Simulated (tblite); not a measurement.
Settings test, tblite on BeGeSb$_{2}$

Simulated with tblite 0.8.0. This is a test of settings. The cell was built from a prototype and was relaxed with r2SCAN in plane waves (unnamed code). It may be hypothetical. All runs are without spin polarisation.

Space group P-4m2 (No. 115), tetragonal; conventional cell a = 4.175 Å, c = 5.835 Å, 25.42 Å³ an atom. Around Be lie 4 Sb at 2.45 Å; around Sb lie 2 Be at 2.45 Å and 2 Ge at 2.65 Å; around Ge lie 4 Sb at 2.65 Å.

The base run uses GFN2-xTB on a cluster of 32 atoms.

```python
import json
from ase import Atoms
from ase.build import make_supercell
from ase.units import Bohr, GPa, Hartree
from tblite.interface import Calculator

atoms = Atoms(['Be', 'Sb', 'Ge', 'Sb'],
              cell=[[4.17451845, 0.0, 0.0], [0.0, 4.17451845, 0.0], [0.0, 0.0, 5.83468683]],
              scaled_positions=[[0.0, 0.0, 0.0], [0.0, 0.5, 0.219440183], [0.5, 0.5, 0.5], [0.5, 0.0, 0.780559817]],
              pbc=True)
cluster = make_supercell(atoms, [[2, 0, 0], [0, 2, 0], [0, 0, 2]])
calc = Calculator('GFN2-xTB', cluster.numbers, cluster.positions / Bohr, lattice=cluster.cell[:] / Bohr, periodic=cluster.pbc)
calc.set('temperature', 0.02 / Hartree)
calc.set('max-iter', 150)
res = calc.singlepoint()
levels = res.get('orbital-energies') * Hartree
nv = round(res.get('orbital-occupations').sum() / 2)
cells = len(cluster) // len(atoms)
out = {'energy_per_cell': res.get('energy') * Hartree / cells, 'homo': levels[nv - 1], 'lumo': levels[nv],
       'stress': (-res.get('virial') * Hartree / cluster.get_volume() / GPa).tolist(), 'charges': res.get('charges')[:len(atoms)].tolist(), 'electrons': 2 * nv / cells}
json.dump(out, open('results.json', 'w'))
for key, value in out.items():
    print(key, value)
```

Command: `python run.py`. It took 3.2 s on 1 thread of Arm Neoverse V2, with other jobs on the host, peak memory 0.099 GiB.

It converged with a gap of 0.57 eV and a pressure of 1.55 GPa (positive in compression). xTB was fitted to molecules, so gaps, charges and pressures of solids can be far off.

Each further run moved one setting: accuracy (scale of the thresholds); temperature (electronic temperature in eV); mixer-damping (damping of the charge mixer); cluster (size of the cluster in conventional cells). Changes are from the base run, which isn't itself converged in every setting; energies of another Hamiltonian, functional, basis or charge aren't compared, and those at a high electronic temperature are mostly its entropy term.

```
                            setting  how it ended  gap change (eV)  energy change (meV/atom)  pressure change (GPa)  time (s)
                    accuracy = 10.0     converged             0.00                       0.0                   0.00       2.6
                temperature = 0.001     converged             0.00                       0.0                   0.00       3.1
                mixer-damping = 0.1     converged             0.00                       0.0                   0.00       2.5
temperature = 2.0 (poor on purpose)     converged             0.02                   -3665.3                  45.74       3.4
  cluster = 1x1x1 (poor on purpose)     converged             0.29                    2273.0                  20.54      0.79
                    cluster = 3x3x3     converged             0.29                    -180.3                  -0.46        46
```

accuracy = 10.0 changes nothing that matters here. temperature = 0.001 changes nothing that matters here. mixer-damping = 0.1 changes nothing that matters here.

No spin-orbit coupling is included; it can move band edges with weight on the heavy atoms by tenths of an eV.
